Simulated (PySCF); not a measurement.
# C2H3F4NSi: core binding energies at several levels of theory

How much do the core binding energies of C2H3F4NSi (`F[SiH2]/N=C\C(F)(F)F`) depend on the level of theory, and what does each level cost?

The runs use PySCF 2.14.0, with density-fitted response routines of our own; the level of theory stands in each step. All values are computed, except where a source is named. Atoms count from 0, in the outputs and in this text.

### Step 1. The molecule as given

11 atoms, charge 0, multiplicity 1; geometry from: GFN2-xTB. The atoms were then displaced at random by about 0.01 Å, so the start is not that level's minimum.

Bonds of the start (Å): F0–Si1 1.61, Si1–N2 1.74, N2–C3 1.18, C3–C4 1.55, C4–F5 1.33, C4–F6 1.35, C4–F7 1.32, Si1–H8 1.44, Si1–H9 1.44, C3–H10 1.11.

### Step 2. Geometry optimisation at PBE0-D3(BJ)/def2-SVP

What the job is given:

```
{"job": {"xc": "PBE0", "basis": "def2-SVP", "d3": "d3bj", "grid": 1, "shake": 0.01, "kind": "geom"}, "charge": 0, "multiplicity": 1}
F      2.767020     0.447850     1.299910
Si     1.790780    -0.015370     0.100650
N      0.379870     0.972740     0.377110
C     -0.787450     0.848620     0.226250
C     -1.495520    -0.439430    -0.281240
F     -1.076660    -0.745700    -1.509540
F     -1.204380    -1.488480     0.510760
F     -2.807660    -0.313340    -0.326780
H      1.666580    -1.440760     0.277420
H      2.328890     0.491360    -1.136830
H     -1.523380     1.656680     0.446630
```

Command:

```console
$ OMP_NUM_THREADS=1 python probes_run.py task.json out
```

The driver reads the jobs from task.json and runs them one after another.

Output:

```text
step   0  E = -820.53350352  max force = 0.133944
step   1  E = -820.54429367  max force = 0.032809
step   2  E = -820.54516861  max force = 0.010206
step   3  E = -820.54513836  max force = 0.007106
step   4  E = -820.54544072  max force = 0.005399
step   5  E = -820.54554537  max force = 0.003028
step   6  E = -820.54593316  max force = 0.002060
step   7  E = -820.54634825  max force = 0.005564
step   8  E = -820.54663667  max force = 0.006888
step   9  E = -820.54716050  max force = 0.007134
step  10  E = -820.54754867  max force = 0.005938
step  11  E = -820.54782233  max force = 0.002192
step  12  E = -820.54785357  max force = 0.002403
step  13  E = -820.54786844  max force = 0.001914
step  14  E = -820.54791531  max force = 0.000901
step  15  E = -820.54791995  max force = 0.001521
step  16  E = -820.54792239  max force = 0.001459
step  17  E = -820.54792975  max force = 0.000723
step  18  E = -820.54793366  max force = 0.000371
optimisation converged
```

Run time: 3.4 min. Hardware: 1 thread of Arm Neoverse N1, shared host; peak memory 0.55 GiB.

Relaxation path:

| step | energy from step 0 (eV) | largest force component (eV/Å) |
| --- | --- | --- |
| 0 | 0.0000 | 6.8877 |
| 1 | -0.2936 | 1.6871 |
| 2 | -0.3174 | 0.5248 |
| 3 | -0.3166 | 0.3654 |
| 4 | -0.3248 | 0.2776 |
| 5 | -0.3277 | 0.1557 |
| 6 | -0.3382 | 0.1059 |
| 7 | -0.3495 | 0.2861 |
| 8 | -0.3574 | 0.3542 |
| 9 | -0.3716 | 0.3668 |
| 10 | -0.3822 | 0.3053 |
| 11 | -0.3896 | 0.1127 |
| 12 | -0.3905 | 0.1236 |
| 13 | -0.3909 | 0.0984 |
| 14 | -0.3922 | 0.0463 |
| 15 | -0.3923 | 0.0782 |
| 16 | -0.3924 | 0.0750 |
| 17 | -0.3926 | 0.0372 |
| 18 | -0.3927 | 0.0191 |

Close pairs (by a distance rule), those that changed most:

| bond | before (Å) | after (Å) | change (Å) |
| --- | --- | --- | --- |
| N2–C3 | 1.184 | 1.250 | +0.067 |
| Si1–H9 | 1.441 | 1.484 | +0.043 |
| Si1–H8 | 1.442 | 1.484 | +0.042 |
| C3–C4 | 1.555 | 1.522 | -0.033 |
| C4–F6 | 1.346 | 1.331 | -0.015 |
| C4–F7 | 1.319 | 1.331 | +0.012 |
| C3–H10 | 1.115 | 1.107 | -0.008 |
| F0–Si1 | 1.614 | 1.618 | +0.004 |

The next job starts from the end point, and lists it.

| at the end point | value |
| --- | --- |
| rotational constants (GHz, main isotopes) | 4.371, 0.821, 0.794 |
| dipole moment (D) | 1.43 |

### Step 3. Core-electron binding energies: SCAN, X2C

What the job is given:

```
{"job": {"kind": "xps"}, "charge": 0, "multiplicity": 1}
F      3.186764     0.398813     0.599173
Si     1.821510    -0.122944    -0.095867
N      0.517108     0.676705     0.736474
C     -0.731838     0.654936     0.685985
C     -1.558233    -0.213452    -0.252221
F     -0.781249    -0.966212    -1.031806
F     -2.354210    -1.018641     0.447623
F     -2.321739     0.546608    -1.033280
H      1.765828    -1.591811     0.106283
H      1.851967     0.307124    -1.516095
H     -1.360285     1.288118     1.342070
```

With the program's defaults for keys left out, this is: delta-SCF UKS SCAN, pcX-2 on the ionised atom, pcseg-1 elsewhere, spin-free X2C.

Output:

```text
ground state, core basis on atom 0 (F), 162 functions
  cycle   1  E = -822.26162234  |g| = 1.04e+00
  cycle   2  E = -821.72262056  |g| = 2.05e+00
  cycle   3  E = -822.42940734  |g| = 2.16e-01
  cycle   4  E = -822.43744711  |g| = 1.20e-01
  cycle   5  E = -822.44053052  |g| = 4.03e-02
  cycle   6  E = -822.44081167  |g| = 8.47e-03
  cycle   7  E = -822.44082227  |g| = 3.80e-03
  cycle   8  E = -822.44082466  |g| = 1.29e-03
  cycle   9  E = -822.44082560  |g| = 2.39e-04
  E(ground) = -822.46551733 Eh
hole in F 1s of atom 0
  cycle   1  E = -796.09660023  |g| = 2.58e+00
  cycle   2  E = -796.04806656  |g| = 2.11e+00
  cycle   3  E = -796.95175218  |g| = 3.14e-01
  cycle   4  E = -796.96339190  |g| = 2.03e-01
  cycle   5  E = -796.98589440  |g| = 4.54e-02
  cycle   6  E = -796.98653709  |g| = 2.62e-02
  cycle   7  E = -796.98679044  |g| = 9.61e-03
  cycle   8  E = -796.98682715  |g| = 3.80e-03
  cycle   9  E = -796.98683210  |g| = 9.35e-04
  cycle  10  E = -796.98683342  |g| = 3.24e-04
  E(ion) = -797.01882931 Eh   <S^2> = 0.7566   hole on atom = 1.000   binding energy = 692.440 eV
ground state, core basis on atom 1 (Si), 173 functions
  cycle   1  E = -822.50015554  |g| = 3.05e-01
  cycle   2  E = -822.49702631  |g| = 1.77e-01
  cycle   3  E = -822.49689653  |g| = 1.71e-01
  cycle   4  E = -822.50162632  |g| = 3.26e-02
  cycle   5  E = -822.50183137  |g| = 1.10e-02
  cycle   6  E = -822.50185410  |g| = 8.84e-04
  cycle   7  E = -822.50185212  |g| = 3.35e-04
  E(ground) = -822.48173751 Eh
hole in Si 1s of atom 1
  cycle   1  E = -753.51683535  |g| = 4.35e+00
  cycle   2  E = -753.44757247  |g| = 2.23e+00
  cycle   3  E = -753.97908471  |g| = 1.04e+00
  cycle   4  E = -754.47720395  |g| = 4.45e-01
  cycle   5  E = -754.53224677  |g| = 2.41e-01
  cycle   6  E = -754.55413018  |g| = 8.96e-02
  cycle   7  E = -754.55760731  |g| = 3.18e-02
  cycle   8  E = -754.55795759  |g| = 1.29e-02
  cycle   9  E = -754.55802864  |g| = 3.97e-03
  cycle  10  E = -754.55803333  |g| = 1.85e-03
  cycle  11  E = -754.55803533  |g| = 3.65e-04
  E(ion) = -754.54739202 Eh   <S^2> = 0.7522   hole on atom = 1.000   binding energy = 1848.588 eV
hole in Si 2p of atom 1
  cycle   1  E = -818.18255779  |g| = 1.24e+00
  cycle   2  E = -817.96573232  |g| = 1.19e+00
  cycle   3  E = -818.40031668  |g| = 4.42e-01
  cycle   4  E = -818.48794716  |g| = 1.42e-01
  cycle   5  E = -818.49236090  |g| = 8.23e-02
  cycle   6  E = -818.49489922  |g| = 3.28e-02
  cycle   7  E = -818.49539181  |g| = 1.05e-02
  cycle   8  E = -818.49542781  |g| = 3.90e-03
  cycle   9  E = -818.49543355  |g| = 1.29e-03
  cycle  10  E = -818.49543568  |g| = 3.59e-04
  E(ion) = -818.48738137 Eh   <S^2> = 0.7520   hole on atom = 1.003   binding energy = 108.692 eV
  2p3/2 = 108.523 eV   2p1/2 = 109.150 eV
ground state, core basis on atom 2 (N), 162 functions
  cycle   1  E = -822.41109893  |g| = 8.01e-02
  cycle   2  E = -822.41093766  |g| = 4.78e-02
  cycle   3  E = -822.41099220  |g| = 4.49e-02
  cycle   4  E = -822.41132645  |g| = 1.09e-02
  cycle   5  E = -822.41134914  |g| = 3.51e-03
  cycle   6  E = -822.41135496  |g| = 3.25e-04
  E(ground) = -822.43140536 Eh
hole in N 1s of atom 2
  cycle   1  E = -806.79532245  |g| = 1.86e+00
  cycle   2  E = -805.10417168  |g| = 2.43e+00
  cycle   3  E = -807.23493142  |g| = 7.82e-01
  cycle   4  E = -807.43798807  |g| = 4.53e-01
  cycle   5  E = -807.50321846  |g| = 1.36e-01
  cycle   6  E = -807.50961728  |g| = 3.78e-02
  cycle   7  E = -807.51010315  |g| = 1.23e-02
  cycle   8  E = -807.51018293  |g| = 5.47e-03
  cycle   9  E = -807.51019947  |g| = 3.20e-03
  cycle  10  E = -807.51020932  |g| = 1.84e-03
  cycle  11  E = -807.51021137  |g| = 5.76e-04
  cycle  12  E = -807.51021176  |g| = 1.90e-04
  E(ion) = -807.53061142 Eh   <S^2> = 0.7821   hole on atom = 1.000   binding energy = 405.471 eV
ground state, core basis on atom 3 (C), 162 functions
  cycle   1  E = -822.39927123  |g| = 5.72e-02
  cycle   2  E = -822.39928088  |g| = 1.45e-02
  cycle   3  E = -822.39925890  |g| = 1.79e-02
  cycle   4  E = -822.39932021  |g| = 3.81e-03
  cycle   5  E = -822.39932799  |g| = 1.04e-03
  cycle   6  E = -822.39932505  |g| = 3.42e-04
  E(ground) = -822.42124808 Eh
hole in C 1s of atom 3
  cycle   1  E = -811.04635537  |g| = 1.51e+00
  cycle   2  E = -808.89233431  |g| = 2.37e+00
  cycle   3  E = -811.29947846  |g| = 8.15e-01
  cycle   4  E = -811.50204169  |g| = 5.18e-01
  cycle   5  E = -811.58938432  |g| = 2.43e-01
  cycle   6  E = -811.61327438  |g| = 7.88e-02
  cycle   7  E = -811.61610585  |g| = 1.95e-02
  cycle   8  E = -811.61636181  |g| = 1.02e-02
  cycle   9  E = -811.61645552  |g| = 6.84e-03
  cycle  10  E = -811.61651813  |g| = 4.49e-03
  cycle  11  E = -811.61656255  |g| = 2.39e-03
  cycle  12  E = -811.61657410  |g| = 1.50e-03
  cycle  13  E = -811.61657412  |g| = 7.59e-04
  cycle  14  E = -811.61657678  |g| = 3.00e-04
  E(ion) = -811.63874411 Eh   <S^2> = 0.8233   hole on atom = 1.000   binding energy = 293.407 eV
ground state, core basis on atom 4 (C), 162 functions
  cycle   1  E = -822.40742428  |g| = 6.43e-02
  cycle   2  E = -822.40701936  |g| = 5.44e-02
  cycle   3  E = -822.40720063  |g| = 4.33e-02
  cycle   4  E = -822.40757929  |g| = 1.29e-02
  cycle   5  E = -822.40761469  |g| = 1.49e-03
  cycle   6  E = -822.40761292  |g| = 3.12e-04
  E(ground) = -822.42885783 Eh
hole in C 1s of atom 4
  cycle   1  E = -810.88812841  |g| = 1.50e+00
  cycle   2  E = -797.69732332  |g| = 4.91e+00
  cycle   3  E = -810.92860717  |g| = 1.15e+00
  cycle   4  E = -811.27461374  |g| = 6.51e-01
  cycle   5  E = -811.40261991  |g| = 2.30e-01
  cycle   6  E = -811.41692380  |g| = 1.19e-01
  cycle   7  E = -811.42349437  |g| = 2.16e-02
  cycle   8  E = -811.42364702  |g| = 1.15e-02
  cycle   9  E = -811.42369969  |g| = 3.20e-03
  cycle  10  E = -811.42370497  |g| = 1.98e-03
  cycle  11  E = -811.42370670  |g| = 1.19e-03
  cycle  12  E = -811.42370925  |g| = 6.29e-04
  cycle  13  E = -811.42370792  |g| = 2.81e-04
  E(ion) = -811.44891985 Eh   <S^2> = 0.7714   hole on atom = 1.000   binding energy = 298.779 eV
ground state, core basis on atom 5 (F), 162 functions
  cycle   1  E = -822.43939647  |g| = 1.19e-01
  cycle   2  E = -822.43894058  |g| = 7.01e-02
  cycle   3  E = -822.43895496  |g| = 6.88e-02
  cycle   4  E = -822.43960191  |g| = 8.89e-03
  cycle   5  E = -822.43962244  |g| = 1.38e-03
  cycle   6  E = -822.43962281  |g| = 5.23e-04
  cycle   7  E = -822.43962245  |g| = 6.32e-05
  E(ground) = -822.46224723 Eh
hole in F 1s of atom 5
  cycle   1  E = -796.01509313  |g| = 2.58e+00
  cycle   2  E = -795.04163708  |g| = 2.52e+00
  cycle   3  E = -796.42277123  |g| = 1.02e+00
  cycle   4  E = -796.71081273  |g| = 6.45e-01
  cycle   5  E = -796.86856735  |g| = 2.45e-01
  cycle   6  E = -796.89484642  |g| = 8.88e-02
  cycle   7  E = -796.89756990  |g| = 2.55e-02
  cycle   8  E = -796.89778513  |g| = 6.49e-03
  cycle   9  E = -796.89780444  |g| = 2.20e-03
  cycle  10  E = -796.89780543  |g| = 7.66e-04
  cycle  11  E = -796.89780704  |g| = 4.11e-04
  E(ion) = -796.92929937 Eh   <S^2> = 0.7573   hole on atom = 1.000   binding energy = 694.787 eV
```

Run time: 69 s. Hardware: 1 thread of Arm Neoverse N1, shared host; peak memory 0.57 GiB.

The holes in one table. −ε is the ground-state orbital energy:

| hole | stands for | environment | ΔSCF (eV; 2p as the shell's mean) | −ε (eV) | ⟨S²⟩ |
| --- | --- | --- | --- | --- | --- |
| F1s on F0 | F0 | fluorine bonded to Si | 692.44 | 666.4 | 0.757 |
| Si1s on Si1 | Si1 | silicon bonded to F, N, 2 H | 1848.59 | 1795.0 | 0.752 |
| Si2p on Si1 | Si1 | silicon bonded to F, N, 2 H | 108.73 | 97.7 | 0.752 |
| N1s on N2 | N2 | imine nitrogen | 405.47 | 386.8 | 0.782 |
| C1s on C3 | C3 | C=N carbon | 293.41 | 276.6 | 0.823 |
| C1s on C4 | C4 | CF3 carbon | 298.78 | 281.1 | 0.771 |
| F1s on F5 | F5, F6, F7 | fluorine of a CF3 group | 694.79 | 668.6 | 0.757 |

Each hole run stands for the others of its class of like atoms.

With the spin-orbit splitting: Si1 2p3/2 108.52, 2p1/2 109.15 eV. The table gives each 2p level as the mean over the whole 2p shell (two parts 2p3/2, one part 2p1/2), which differs a little from the single hole in the log.

### Step 4. Core holes by ΔSCF: B3LYP, X2C

Settings changed since step 3:

```diff
@@ -1,2 +1,2 @@
-{"job": {"kind": "xps"}, "charge": 0, "multiplicity": 1}
+{"job": {"kind": "xps", "xc": "B3LYP"}, "charge": 0, "multiplicity": 1}
 F      3.186764     0.398813     0.599173
```

Method: delta-SCF UKS B3LYP, pcX-2 on the ionised atom, pcseg-1 elsewhere, spin-free X2C.

Output:

```text
ground state, core basis on atom 0 (F), 162 functions
  cycle   1  E = -822.41286083  |g| = 1.06e+00
  cycle   2  E = -822.00247272  |g| = 1.89e+00
  cycle   3  E = -822.60311912  |g| = 1.70e-01
  cycle   4  E = -822.60763402  |g| = 9.85e-02
  cycle   5  E = -822.60962048  |g| = 2.44e-02
  cycle   6  E = -822.60972191  |g| = 5.10e-03
  cycle   7  E = -822.60972636  |g| = 1.46e-03
  cycle   8  E = -822.60972589  |g| = 3.77e-04
  E(ground) = -822.60966743 Eh
hole in F 1s of atom 0
  cycle   1  E = -796.27643953  |g| = 2.60e+00
  cycle   2  E = -796.35012945  |g| = 2.07e+00
  cycle   3  E = -797.15874460  |g| = 2.39e-01
  cycle   4  E = -797.16834764  |g| = 9.74e-02
  cycle   5  E = -797.17317640  |g| = 1.85e-02
  cycle   6  E = -797.17329611  |g| = 8.44e-03
  cycle   7  E = -797.17332005  |g| = 2.21e-03
  cycle   8  E = -797.17332197  |g| = 1.13e-03
  cycle   9  E = -797.17332316  |g| = 2.78e-04
  E(ion) = -797.17366492 Eh   <S^2> = 0.7545   hole on atom = 1.000   binding energy = 692.149 eV
ground state, core basis on atom 1 (Si), 173 functions
  cycle   1  E = -822.63533939  |g| = 1.80e-01
  cycle   2  E = -822.63454418  |g| = 1.08e-01
  cycle   3  E = -822.63527798  |g| = 7.75e-02
  cycle   4  E = -822.63624840  |g| = 1.79e-02
  cycle   5  E = -822.63629975  |g| = 6.81e-03
  cycle   6  E = -822.63630879  |g| = 4.46e-04
  E(ground) = -822.63620557 Eh
hole in Si 1s of atom 1
  cycle   1  E = -753.68984795  |g| = 4.39e+00
  cycle   2  E = -753.92352055  |g| = 2.07e+00
  cycle   3  E = -754.44272586  |g| = 8.10e-01
  cycle   4  E = -754.70250076  |g| = 3.50e-01
  cycle   5  E = -754.74278971  |g| = 1.24e-01
  cycle   6  E = -754.74832321  |g| = 4.04e-02
  cycle   7  E = -754.74900097  |g| = 1.36e-02
  cycle   8  E = -754.74907375  |g| = 4.14e-03
  cycle   9  E = -754.74908170  |g| = 8.70e-04
  cycle  10  E = -754.74908192  |g| = 3.11e-04
  E(ion) = -754.74902376 Eh   <S^2> = 0.7517   hole on atom = 1.000   binding energy = 1847.304 eV
hole in Si 2p of atom 1
  cycle   1  E = -818.32520142  |g| = 1.23e+00
  cycle   2  E = -818.27746079  |g| = 1.05e+00
  cycle   3  E = -818.59235836  |g| = 3.31e-01
  cycle   4  E = -818.63750549  |g| = 9.58e-02
  cycle   5  E = -818.63982852  |g| = 4.58e-02
  cycle   6  E = -818.64061446  |g| = 1.53e-02
  cycle   7  E = -818.64071971  |g| = 4.05e-03
  cycle   8  E = -818.64072603  |g| = 8.63e-04
  cycle   9  E = -818.64072729  |g| = 4.19e-04
  E(ion) = -818.64066271 Eh   <S^2> = 0.7522   hole on atom = 1.002   binding energy = 108.724 eV
  2p3/2 = 108.559 eV   2p1/2 = 109.181 eV
ground state, core basis on atom 2 (N), 162 functions
  cycle   1  E = -822.57161827  |g| = 6.05e-02
  cycle   2  E = -822.57117264  |g| = 5.76e-02
  cycle   3  E = -822.57161178  |g| = 3.48e-02
  cycle   4  E = -822.57184940  |g| = 7.48e-03
  cycle   5  E = -822.57185873  |g| = 1.49e-03
  cycle   6  E = -822.57185888  |g| = 1.16e-04
  E(ground) = -822.57151593 Eh
hole in N 1s of atom 2
  cycle   1  E = -806.96680063  |g| = 1.87e+00
  cycle   2  E = -806.24918111  |g| = 2.14e+00
  cycle   3  E = -807.60407071  |g| = 4.37e-01
  cycle   4  E = -807.65478575  |g| = 2.25e-01
  cycle   5  E = -807.67205252  |g| = 5.99e-02
  cycle   6  E = -807.67322229  |g| = 1.58e-02
  cycle   7  E = -807.67332593  |g| = 4.05e-03
  cycle   8  E = -807.67334119  |g| = 2.06e-03
  cycle   9  E = -807.67334673  |g| = 9.69e-04
  cycle  10  E = -807.67334875  |g| = 7.67e-04
  cycle  11  E = -807.67334932  |g| = 1.58e-04
  E(ion) = -807.67288502 Eh   <S^2> = 0.7675   hole on atom = 1.000   binding energy = 405.412 eV
ground state, core basis on atom 3 (C), 162 functions
  cycle   1  E = -822.56087975  |g| = 5.94e-02
  cycle   2  E = -822.55948759  |g| = 9.13e-02
  cycle   3  E = -822.56120213  |g| = 1.87e-02
  cycle   4  E = -822.56127882  |g| = 3.14e-03
  cycle   5  E = -822.56127974  |g| = 6.16e-04
  cycle   6  E = -822.56128125  |g| = 1.23e-04
  E(ground) = -822.56099702 Eh
hole in C 1s of atom 3
  cycle   1  E = -811.21413341  |g| = 1.51e+00
  cycle   2  E = -809.45161964  |g| = 2.24e+00
  cycle   3  E = -811.56920810  |g| = 6.37e-01
  cycle   4  E = -811.70192863  |g| = 4.20e-01
  cycle   5  E = -811.76233155  |g| = 1.58e-01
  cycle   6  E = -811.77222050  |g| = 4.50e-02
  cycle   7  E = -811.77305860  |g| = 1.02e-02
  cycle   8  E = -811.77312667  |g| = 3.75e-03
  cycle   9  E = -811.77314897  |g| = 2.33e-03
  cycle  10  E = -811.77315976  |g| = 1.74e-03
  cycle  11  E = -811.77316715  |g| = 5.01e-04
  cycle  12  E = -811.77316759  |g| = 1.51e-04
  E(ion) = -811.77277964 Eh   <S^2> = 0.7788   hole on atom = 1.000   binding energy = 293.562 eV
ground state, core basis on atom 4 (C), 162 functions
  cycle   1  E = -822.56829251  |g| = 5.52e-02
  cycle   2  E = -822.56812532  |g| = 5.06e-02
  cycle   3  E = -822.56852428  |g| = 1.47e-02
  cycle   4  E = -822.56855618  |g| = 3.89e-03
  cycle   5  E = -822.56855889  |g| = 5.09e-04
  cycle   6  E = -822.56855818  |g| = 2.14e-04
  E(ground) = -822.56852956 Eh
hole in C 1s of atom 4
  cycle   1  E = -811.05237092  |g| = 1.51e+00
  cycle   2  E = -801.48246356  |g| = 4.28e+00
  cycle   3  E = -811.24635485  |g| = 9.17e-01
  cycle   4  E = -811.48389462  |g| = 5.32e-01
  cycle   5  E = -811.57373196  |g| = 1.62e-01
  cycle   6  E = -811.57964258  |g| = 1.04e-01
  cycle   7  E = -811.58421004  |g| = 1.14e-02
  cycle   8  E = -811.58425422  |g| = 5.28e-03
  cycle   9  E = -811.58426714  |g| = 1.73e-03
  cycle  10  E = -811.58426909  |g| = 6.91e-04
  cycle  11  E = -811.58426922  |g| = 3.34e-04
  E(ion) = -811.58406844 Eh   <S^2> = 0.7617   hole on atom = 1.000   binding energy = 298.902 eV
ground state, core basis on atom 5 (F), 162 functions
  cycle   1  E = -822.60678251  |g| = 8.66e-02
  cycle   2  E = -822.60645786  |g| = 6.31e-02
  cycle   3  E = -822.60680100  |g| = 3.86e-02
  cycle   4  E = -822.60700630  |g| = 7.82e-03
  cycle   5  E = -822.60701872  |g| = 9.04e-04
  cycle   6  E = -822.60702012  |g| = 3.03e-04
  E(ground) = -822.60591886 Eh
hole in F 1s of atom 5
  cycle   1  E = -796.19568618  |g| = 2.60e+00
  cycle   2  E = -795.95731611  |g| = 2.25e+00
  cycle   3  E = -796.97949523  |g| = 5.46e-01
  cycle   4  E = -797.01485747  |g| = 4.34e-01
  cycle   5  E = -797.08175368  |g| = 9.42e-02
  cycle   6  E = -797.08510514  |g| = 4.14e-02
  cycle   7  E = -797.08575997  |g| = 8.44e-03
  cycle   8  E = -797.08578939  |g| = 1.68e-03
  cycle   9  E = -797.08578975  |g| = 4.18e-04
  E(ion) = -797.08467449 Eh   <S^2> = 0.7548   hole on atom = 1.000   binding energy = 694.468 eV
```

Wall time 1.7 min (1 thread of Arm Neoverse N1, shared host); peak memory 0.68 GiB.

The holes in one table. −ε is the ground-state orbital energy:

| hole | stands for | environment | ΔSCF (eV; 2p as the shell's mean) | −ε (eV) | ⟨S²⟩ |
| --- | --- | --- | --- | --- | --- |
| F1s on F0 | F0 | fluorine bonded to Si | 692.15 | 671.9 | 0.754 |
| Si1s on Si1 | Si1 | silicon bonded to F, N, 2 H | 1847.30 | 1804.5 | 0.752 |
| Si2p on Si1 | Si1 | silicon bonded to F, N, 2 H | 108.77 | 100.2 | 0.752 |
| N1s on N2 | N2 | imine nitrogen | 405.41 | 390.5 | 0.767 |
| C1s on C3 | C3 | C=N carbon | 293.56 | 279.9 | 0.779 |
| C1s on C4 | C4 | CF3 carbon | 298.90 | 284.5 | 0.762 |
| F1s on F5 | F5, F6, F7 | fluorine of a CF3 group | 694.47 | 674.0 | 0.755 |

Each hole run stands for the others of its class of like atoms.

With the spin-orbit splitting: Si1 2p3/2 108.56, 2p1/2 109.18 eV. The table gives each 2p level as the mean over the whole 2p shell (two parts 2p3/2, one part 2p1/2), which differs a little from the single hole in the log.

(Continued in part 2 of 4.)
